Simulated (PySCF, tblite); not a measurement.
# C5H8F2GeSi: geometry, infrared bands and NMR shifts

Aim: predict the infrared bands and NMR shifts of C5H8F2GeSi (`C#[C][Ge@@H]1[CH2][SiH2][C@H](F)[C@H]1F`).

Programs: tblite 0.8.0 and PySCF 2.14.0, with density-fitted response routines of our own. Each step states its level of theory. These are calculated values for one molecule in the gas phase, unless marked as measured. Atoms count from 0, in the outputs and in this text.

### Step 1. Starting geometry

17 atoms, charge 0, multiplicity 1; geometry from: force field or distance geometry start.

Bonds of the start (Å): C0–C1 1.23, C1–Ge2 1.86, Ge2–C3 1.95, C3–Si4 1.87, Si4–C5 1.87, C5–F6 1.38, C5–C7 1.53, C7–F8 1.39, C7–Ge2 1.95, C0–H9 1.05, Ge2–H10 1.55, C3–H11 1.12, C3–H12 1.09, Si4–H13 1.45, Si4–H14 1.46, C5–H15 1.09, C7–H16 1.09.

### Step 2. Optimising the geometry with GFN2-xTB

What the job is given:

```
{"job": {"kind": "relax", "xc": "GFN2-xTB", "basis": "xTB"}, "charge": 0, "multiplicity": 1}
C      3.449800    -0.821000     0.421400
C      2.422800    -0.258600     0.037000
Ge     0.873300     0.602800    -0.536500
C     -0.179600     1.326900     0.936100
Si    -1.844200     0.593300     0.506200
C     -1.258600    -1.103800    -0.027700
F     -0.386900    -1.570400     0.929400
C     -0.371100    -0.729100    -1.218800
F     -1.181100    -0.177900    -2.205700
H      4.316400    -1.306200     0.755800
H      1.151300     1.704400    -1.593400
H      0.158500     0.815200     1.871500
H     -0.166000     2.411800     1.005600
H     -2.769100     0.556400     1.618800
H     -2.344900     1.338900    -0.649300
H     -2.076000    -1.787900    -0.267200
H      0.198400    -1.582800    -1.593300
```

Command:

```sh
$ OMP_NUM_THREADS=1 python probes_run.py task.json out
```

One launch serves the whole session: the jobs run in the order shown.

Standard output:

```text
step      E/eV     max force
  0    -756.12386    3.651
  1    -756.01060    9.863
  2    -756.34089    0.665
  3    -756.38356    0.585
  4    -756.48271    0.505
  5    -756.49650    0.362
  6    -756.51736    0.269
  7    -756.52604    0.272
  8    -756.53572    0.245
  9    -756.54244    0.185
 10    -756.54795    0.146
 11    -756.55173    0.171
 12    -756.55548    0.178
 13    -756.55882    0.136
 14    -756.56186    0.120
 15    -756.56523    0.153
 16    -756.56938    0.188
 17    -756.57400    0.196
 18    -756.57805    0.177
 19    -756.58091    0.147
 20    -756.58306    0.106
 21    -756.58520    0.102
 22    -756.58763    0.137
 23    -756.59028    0.188
 24    -756.59277    0.169
 25    -756.59484    0.105
 26    -756.59665    0.102
 27    -756.59828    0.129
 28    -756.59969    0.152
 29    -756.60088    0.105
 30    -756.60189    0.092
 31    -756.60297    0.096
 32    -756.60418    0.132
 33    -756.60520    0.121
 34    -756.60582    0.057
 35    -756.60625    0.061
 36    -756.60679    0.077
 37    -756.60765    0.128
 38    -756.60867    0.129
 39    -756.60945    0.070
 40    -756.60988    0.052
 41    -756.61019    0.056
 42    -756.61055    0.071
 43    -756.61093    0.062
 44    -756.61117    0.038
 45    -756.61130    0.037
 46    -756.61144    0.039
 47    -756.61165    0.044
 48    -756.61188    0.037
 49    -756.61205    0.026
 50    -756.61216    0.022
 51    -756.61225    0.032
 52    -756.61239    0.037
 53    -756.61257    0.035
 54    -756.61279    0.036
 55    -756.61309    0.047
 56    -756.61347    0.060
 57    -756.61390    0.056
 58    -756.61424    0.036
 59    -756.61446    0.036
 60    -756.61467    0.038
 61    -756.61500    0.056
 62    -756.61550    0.074
 63    -756.61604    0.064
 64    -756.61639    0.043
 65    -756.61660    0.046
 66    -756.61681    0.042
 67    -756.61714    0.043
 68    -756.61759    0.047
 69    -756.61800    0.038
 70    -756.61826    0.038
 71    -756.61844    0.032
 72    -756.61862    0.040
 73    -756.61891    0.041
 74    -756.61923    0.032
 75    -756.61942    0.033
 76    -756.61954    0.025
 77    -756.61964    0.022
 78    -756.61972    0.030
 79    -756.61979    0.019
 80    -756.61984    0.019
 81    -756.61990    0.019
 82    -756.61998    0.022
 83    -756.62008    0.026
 84    -756.62018    0.026
 85    -756.62026    0.021
 86    -756.62033    0.019
 87    -756.62039    0.018
 88    -756.62048    0.024
 89    -756.62061    0.028
 90    -756.62080    0.031
 91    -756.62102    0.035
 92    -756.62126    0.036
 93    -756.62148    0.033
 94    -756.62169    0.030
 95    -756.62191    0.030
 96    -756.62215    0.036
 97    -756.62237    0.046
 98    -756.62256    0.035
 99    -756.62269    0.028
100    -756.62281    0.020
101    -756.62289    0.023
102    -756.62304    0.027
103    -756.62317    0.031
104    -756.62323    0.059
105    -756.62327    0.042
106    -756.62329    0.013
107    -756.62333    0.017
108    -756.62337    0.030
109    -756.62344    0.030
110    -756.62350    0.020
111    -756.62353    0.010
```

The steps of the relaxation: (not every step is listed) (the energy doesn't fall at every step)

```csv
step,energy from step 0 (eV),largest force (eV/Å)
0,0.0000,3.6513
1,0.1133,9.8631
2,-0.2170,0.6655
3,-0.2597,0.5854
4,-0.3588,0.5046
5,-0.3726,0.3616
6,-0.3935,0.2693
7,-0.4022,0.2721
8,-0.4119,0.2452
17,-0.4501,0.1964
26,-0.4728,0.1017
35,-0.4824,0.0614
44,-0.4873,0.0381
53,-0.4887,0.0354
62,-0.4916,0.0737
71,-0.4946,0.0322
80,-0.4960,0.0188
89,-0.4968,0.0276
98,-0.4987,0.0348
106,-0.4994,0.0135
107,-0.4995,0.0167
108,-0.4995,0.0296
109,-0.4996,0.0299
110,-0.4996,0.0202
111,-0.4997,0.0100
```

Close pairs (by a distance rule), those that changed most:

```csv
bond,before (Å),after (Å),change (Å)
Ge2–C7,1.946,2.004,+0.057
Si4–C5,1.873,1.927,+0.054
Ge2–C3,1.950,1.994,+0.044
Ge2–H10,1.552,1.512,-0.040
C1–Ge2,1.863,1.902,+0.039
C3–Si4,1.869,1.905,+0.036
C3–H11,1.119,1.088,-0.030
C0–C1,1.232,1.203,-0.030
```

The end geometry stands in the next job.

### Step 3. Vibrational analysis with GFN2-xTB

What the job is given:

```
{"job": {"kind": "ir", "xc": "GFN2-xTB", "basis": "xTB"}, "charge": 0, "multiplicity": 1}
C      3.382738    -0.890579     0.660060
C      2.461407    -0.304921     0.155801
Ge     0.962679     0.596505    -0.591471
C     -0.183786     1.478498     0.780303
Si    -1.846136     0.549638     0.715243
C     -1.271642    -1.059170    -0.176572
F     -0.438686    -1.727345     0.724147
C     -0.374467    -0.693367    -1.341668
F     -1.122985    -0.005763    -2.288143
H      4.193019    -1.402541     1.096053
H      1.463631     1.507972    -1.689044
H      0.278879     1.387390     1.761172
H     -0.298848     2.539817     0.573194
H     -2.340173     0.161617     2.035111
H     -2.839687     1.219641    -0.123277
H     -2.057660    -1.766430    -0.457021
H      0.024719    -1.578931    -1.843797
```

Standard output:

```text
mode    cm-1     km/mol
  1      36.4      0.02
  2      64.8      0.94
  3      81.2      3.29
  4     105.3      0.22
  5     142.4      6.63
  6     197.6      5.46
  7     237.2      9.77
  8     259.5     15.27
  9     268.3     10.85
 10     296.6      8.63
 11     437.1     18.84
 12     464.8      4.49
 13     481.3      9.09
 14     504.3     31.30
 15     550.6     20.72
 16     560.7     16.77
 17     583.1     95.53
 18     595.4     24.45
 19     630.9     35.48
 20     650.7    122.05
 21     674.4     71.63
 22     677.5     84.20
 23     695.8    168.88
 24     701.8     72.15
 25     734.5    215.51
 26     762.2    216.50
 27     960.8      0.32
 28     993.5     72.60
 29    1016.4     24.83
 30    1052.9     15.38
 31    1066.9     57.92
 32    1110.6      4.28
 33    1217.7      7.22
 34    1247.3      8.84
 35    1266.8     15.53
 36    1423.8      3.95
 37    1920.4    396.96
 38    2183.5     18.19
 39    2280.3    210.21
 40    2288.6    396.42
 41    2925.8     44.49
 42    2932.2     57.08
 43    2989.6     17.64
 44    2998.3     13.76
 45    3346.3      0.46
```

Hardware: 1 thread of Arm Neoverse N1, shared host.

Which atoms move in the most intense modes:

| cm⁻¹ | km/mol | atoms |
| --- | --- | --- |
| 583 | 95.5 | H10 52 %, H14 13 % |
| 651 | 122.0 | H13 22 %, C5 14 %, C3 11 %, H14 10 % |
| 696 | 168.9 | H10 30 %, C3 17 %, H11 12 %, H12 11 % |
| 734 | 215.5 | H14 49 %, H13 43 % |
| 762 | 216.5 | C3 34 %, Si4 34 % |
| 1920 | 397.0 | H10 99 % |
| 2280 | 210.2 | H14 89 % |
| 2289 | 396.4 | H13 88 % |

### Step 4. Shielding tensors: PBE0/pcSseg-1

Settings changed since step 3:

```diff
@@ -1,2 +1,2 @@
-{"job": {"kind": "ir", "xc": "GFN2-xTB", "basis": "xTB"}, "charge": 0, "multiplicity": 1}
+{"job": {"kind": "nmr", "xc": "PBE0", "basis": "pcSseg-1"}, "charge": 0, "multiplicity": 1}
 C      3.382738    -0.890579     0.660060
```

With the program's defaults for keys left out, this is: GIAO PBE0/pcSseg-1 NMR shielding, non-relativistic, gas phase.

Standard output:

```text
coarse grid: 70104 points
cycle   1  E = -2760.2358330149  dE =  3.183e-01  |g| = 1.105e+00  |ddm| = 4.082e+00
cycle   2  E = -2760.1470376063  dE =  8.880e-02  |g| = 1.302e+00  |ddm| = 1.589e+00
cycle   3  E = -2760.3668858893  dE = -2.198e-01  |g| = 1.637e-01  |ddm| = 9.893e-01
cycle   4  E = -2760.3708091225  dE = -3.923e-03  |g| = 7.077e-02  |ddm| = 1.488e-01
cycle   5  E = -2760.3715602373  dE = -7.511e-04  |g| = 1.187e-02  |ddm| = 5.082e-02
cycle   6  E = -2760.3715746682  dE = -1.443e-05  |g| = 8.579e-03  |ddm| = 1.350e-02
cycle   7  E = -2760.3715928505  dE = -1.818e-05  |g| = 1.399e-03  |ddm| = 6.433e-03
cycle   8  E = -2760.3715933293  dE = -4.787e-07  |g| = 3.902e-04  |ddm| = 1.681e-03
final grid: 147192 points
cycle   9  E = -2760.3716309602  dE = -3.173e-08  |g| = 5.242e-04  |ddm| = 2.088e-03
cycle  10  E = -2760.3716308941  dE =  6.607e-08  |g| = 7.469e-04  |ddm| = 1.095e-03
cycle  11  E = -2760.3716310254  dE = -1.313e-07  |g| = 9.813e-05  |ddm| = 6.485e-04
cycle  12  E = -2760.3716310276  dE = -2.256e-09  |g| = 2.408e-05  |ddm| = 7.918e-05
cycle  13  E = -2760.3716310278  dE = -1.423e-10  |g| = 5.173e-06  |ddm| = 2.082e-05
converged SCF energy = -2760.3716310278

GIAO shielding tensors (ppm)
atom      isotropic    diamagn.    paramagn.     s11        s22        s33       span
  0 C       82.115     261.305    -179.190     -1.172     -0.025    247.543    248.715
  1 C       99.438     267.968    -168.530      0.417      3.823    294.074    293.657
  2 Ge    1417.339    2753.319   -1335.979   1276.740   1448.425   1526.852    250.113
  3 C      200.418     253.790     -53.373    191.296    199.542    210.415     19.118
  4 Si     378.935     878.649    -499.714    312.168    400.637    424.002    111.834
  5 C       94.468     247.671    -153.202     57.040     76.552    149.812     92.772
  6 F      430.718     476.594     -45.876    391.234    410.655    490.266     99.033
  7 C       92.176     249.528    -157.352     50.941     76.928    148.660     97.719
  8 F      424.094     474.193     -50.099    384.304    422.093    465.885     81.582
  9 H       29.795      33.908      -4.113     24.389     24.506     40.490     16.101
 10 H       26.726      27.222      -0.497     20.088     21.222     38.868     18.780
 11 H       31.376      29.853       1.523     25.381     28.004     40.744     15.362
 12 H       31.382      28.750       2.631     25.253     27.560     41.333     16.081
 13 H       27.139      28.144      -1.006     23.271     24.427     33.718     10.446
 14 H       27.362      28.108      -0.746     23.893     24.546     33.648      9.755
 15 H       26.186      28.740      -2.554     23.325     25.502     29.731      6.406
 16 H       26.072      30.294      -4.221     22.964     26.364     28.888      5.924
```

It took 95 s on 1 thread of Arm Neoverse N1, shared host; peak memory 0.98 GiB.

Shifts follow as δ = σ(reference) − σ, with reference shieldings (ppm) from runs at the same level and on the same kind of geometry: ¹H TMS 31.72, ¹³C TMS 186.9, ²⁹Si TMS 349.2, ¹⁹F CFCl3 170.9, ⁷³Ge GeMe4 1331. The references are single molecules in the gas phase, so shifts against H2O, NH3, PH3, H3PO4 or CFCl3 are not on the usual liquid scales and can be off by tens of ppm.

| atoms | environment | σ (ppm) | δ (ppm) |
| --- | --- | --- | --- |
| C0 | terminal alkyne carbon | 82.1 | 104.8 |
| C7 | sp3 CH bonded to F and Ge | 92.2 | 94.7 |
| C5 | sp3 CH bonded to F and Si | 94.5 | 92.5 |
| C1 | alkyne carbon | 99.4 | 87.5 |
| C3 | sp3 CH2 bonded to Ge and Si | 200.4 | -13.5 |
| H16 | hydrogen on an sp3 CH bonded to F and Ge | 26.07 | 5.64 |
| H15 | hydrogen on an sp3 CH bonded to F and Si | 26.19 | 5.53 |
| H10 | hydrogen on a germanium bonded to 3 C, in a 5-membered ring | 26.73 | 4.99 |
| H13 | hydrogen on a silicon bonded to 2 C, in a 5-membered ring | 27.14 | 4.58 |
| H14 | hydrogen on a silicon bonded to 2 C, in a 5-membered ring | 27.36 | 4.35 |
| H9 | hydrogen on a terminal alkyne carbon | 29.80 | 1.92 |
| H11 | hydrogen on an sp3 CH2 bonded to Ge and Si | 31.38 | 0.34 |
| H12 | hydrogen on an sp3 CH2 bonded to Ge and Si | 31.38 | 0.34 |
| Ge2 | germanium bonded to 3 C, H, in a 5-membered ring | 1417 | -86 |
| Si4 | silicon bonded to 2 C, 2 H, in a 5-membered ring | 378.9 | -29.8 |
| F8 | fluorine on an sp3 carbon | 424.1 | -253.1 |
| F6 | fluorine on an sp3 carbon | 430.7 | -259.8 |

The run also stored atomic charges by several schemes (e):

```
atoms  Mulliken    IAO  Hirshfeld  ESP fit
   C0     -0.32  -0.19      -0.09    -0.28
   C1     -0.15  -0.30      -0.16    -0.23
  Ge2      0.76   0.79       0.38     0.44
   C3     -0.79  -0.79      -0.24    -0.34
  Si4      0.70   0.74       0.33     0.36
   C5     -0.06  -0.10      -0.04     0.01
   F6     -0.33  -0.32      -0.10    -0.22
   C7     -0.07  -0.06      -0.03     0.04
   F8     -0.33  -0.32      -0.11    -0.24
```

Mayer bond orders: C0–C1 2.69, C1–Ge2 0.77, Ge2–C3 0.99, C3–Si4 0.89, Si4–C5 0.83, C5–F6 0.81, C5–C7 0.98, C7–F8 0.81, C7–Ge2 0.86.

Ring of atoms Ge2, C3, Si4, C5, C7: NICS(0) -3.1, NICS(1) -3.3, NICS(1)zz -2.1 ppm (means of both faces).

### Step 5. Outcome

| quantity | value |
| --- | --- |
| strongest single infrared mode (GFN2-xTB) | 1920 cm⁻¹, 397 km/mol |
| zero-point energy (GFN2-xTB) | 66.6 kcal/mol |
| ¹³C shifts against TMS (PBE0/pcSseg-1) | 104.8, 94.7, 92.5, 87.5, -13.5 ppm |
| ¹H shifts against TMS (PBE0/pcSseg-1) | 5.64, 5.53, 4.99, 4.58, 4.35, 1.92, 0.34, 0.34 ppm |
| ⁷³Ge shifts against GeMe4 (PBE0/pcSseg-1) | -86 ppm |
| ²⁹Si shifts against TMS (PBE0/pcSseg-1) | -29.8 ppm |
| ¹⁹F shifts against CFCl3 (PBE0/pcSseg-1) | -253.1, -259.8 ppm |

**Reading.** The optimisation took 111 steps and gained 0.500 eV; among the close pairs (by a distance rule), Ge2–C7 changed most, from 1.946 to 2.004 Å. No mode is imaginary among the 45: a minimum at this level. The strongest single mode, at 1920 cm⁻¹, moves mainly H10. Unscaled tight-binding wavenumbers are off by several per cent, some by more. Its intensities can rank the bands wrongly. H16 (hydrogen on an sp3 CH bonded to F and Ge) lies farthest downfield among hydrogen, at 5.64 ppm; its carbon carries F, hence the downfield position. At PBE0/pcSseg-1: The largest span, 294 ppm, is at C1, where the paramagnetic term is -169 ppm. Spin-orbit coupling is left out, which matters for shieldings and couplings at and beside the heavy atoms.
